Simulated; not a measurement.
# TiTe, blende type: two electronic states of one cell

Aim: solve TiTe, blende type (a borrowed structure type, volume estimated) from each of its saved states, at one geometry and mesh, and see which is lowest and how they differ.

Computed, not measured: unnamed code, DFT, r2SCAN, plane waves, PAW.

## 1. The system as given

Symmetry: F-43m, No. 216, cubic system. The conventional cell has a = 6.617 Å, b = 6.617 Å, c = 6.617 Å, α = 90.00°, β = 90.00°, γ = 90.00°. Ti (site symmetry -43m) has 4 Te at 2.87 Å as nearest neighbours. Around Te (site symmetry -43m) lie 4 Ti at 2.87 Å.

As a file:

```
Ti Te
1.0
     3.30849    3.30849    0.00000
    -3.30849    3.30849    0.00000
     0.00000    0.00000    6.61698
Ti Te
2 2
Direct
  0.00000 0.00000 0.00000
  0.50000 0.50000 0.50000
  0.50000 0.00000 0.25000
  0.00000 0.50000 0.75000
```

The states: A, Ti1 up, Ti2 down (collinear spin); B, Ti1 up, Ti2 up (collinear spin). Each run reads its own saved solution as saved_state.

## 2. Run from state A

The input, input.yaml:

```yaml
crystal:
  lattice:
    - [3.30849249, 3.30849249, 0.0]
    - [-3.30849249, 3.30849249, 0.0]
    - [0.0, 0.0, 6.61698499]
  atoms:
    - { symbol: Ti, position: [0.0, 0.0, 0.0], spin: 2.0 }
    - { symbol: Ti, position: [0.5, 0.5, 0.5], spin: -2.0 }
    - { symbol: Te, position: [0.5, 0.0, 0.25] }
    - { symbol: Te, position: [0.0, 0.5, 0.75] }
kpoints:
  mp_grid: { grid: [5, 5, 4], shift: [0, 0, 0] }
magnetization:
  spin_polarized: true
scf:
  occupations: { method: fermi_dirac, width: 0.0506 }
  lower_state_search: "off"
  max_iter: 200
hamiltonian:
  pseudopotentials: { kind: paw }
  xc: r2scan
basis:
  ecutwfc: 500
  fft_grid_basis: typed
output:
  forces: true
  stress: true
  eigenvalues: true
  bader: true
  populations: true
  elf: true
  write_potential: true
  volumetric_format: npy
  dos:
    e_range: [-12, 8]
    de: 0.05
    projected: { site_lists: { Te: [Te], Ti: [Ti] } }
checkpoint:
  read: saved_state
```

## 4. State B: the run

input.yaml: that of step 2 with these lines changed.

```diff
@@ -7,3 +7,3 @@
     - { symbol: Ti, position: [0.0, 0.0, 0.0], spin: 2.0 }
-    - { symbol: Ti, position: [0.5, 0.5, 0.5], spin: -2.0 }
+    - { symbol: Ti, position: [0.5, 0.5, 0.5], spin: 2.0 }
     - { symbol: Te, position: [0.5, 0.0, 0.25] }
@@ -12,2 +12,13 @@
   mp_grid: { grid: [5, 5, 4], shift: [0, 0, 0] }
+  band_path:
+    path:
+      - [0.0, 0.0, 0.0]
+      - [0.5, 0.5, 0.0]
+      - [0.625, 0.375, 0.25]
+      - [0.75, 0.0, 0.0]
+      - [0.0, 0.0, 0.0]
+      - [0.5, 0.0, 0.5]
+      - [0.75, 0.25, 0.0]
+      - [0.5, 0.5, 0.0]
+    npoints: 8
 magnetization:
```

(Steps that only read results are left out.)

**Question.** What will these runs give? Wanted: for each run, free energy; largest site moment; size of the net moment; gap; pressure; largest force.

**Answer**, as computed:

```
state  free energy (meV/atom)  largest site moment (μB)  size of the net moment (μB/cell)  gap (eV)  pressure (GPa)  largest force (eV/Å)  SCF cycles
    A                    28.5                      1.62                              0.00      0.47            -1.8                  0.00          10
    B                     0.0                      1.70                              4.00      0.21            -2.1                  0.00           9
```

What this shows: State B lies lowest, 28.5 meV per atom under state A. Gaps that take in a band path and gaps read on the mesh alone aren't sampled alike. Every run converged, so convergence alone does not show that a state is the lowest.

Caveats: a band edge lies within two smearing widths of the Fermi level.

Time and hardware: of two timed runs behind this (inputs of 4 atoms), the shorter needed 89 s of wall time and the longer 2 min, on one thread (processor not recorded). The program was a development build.
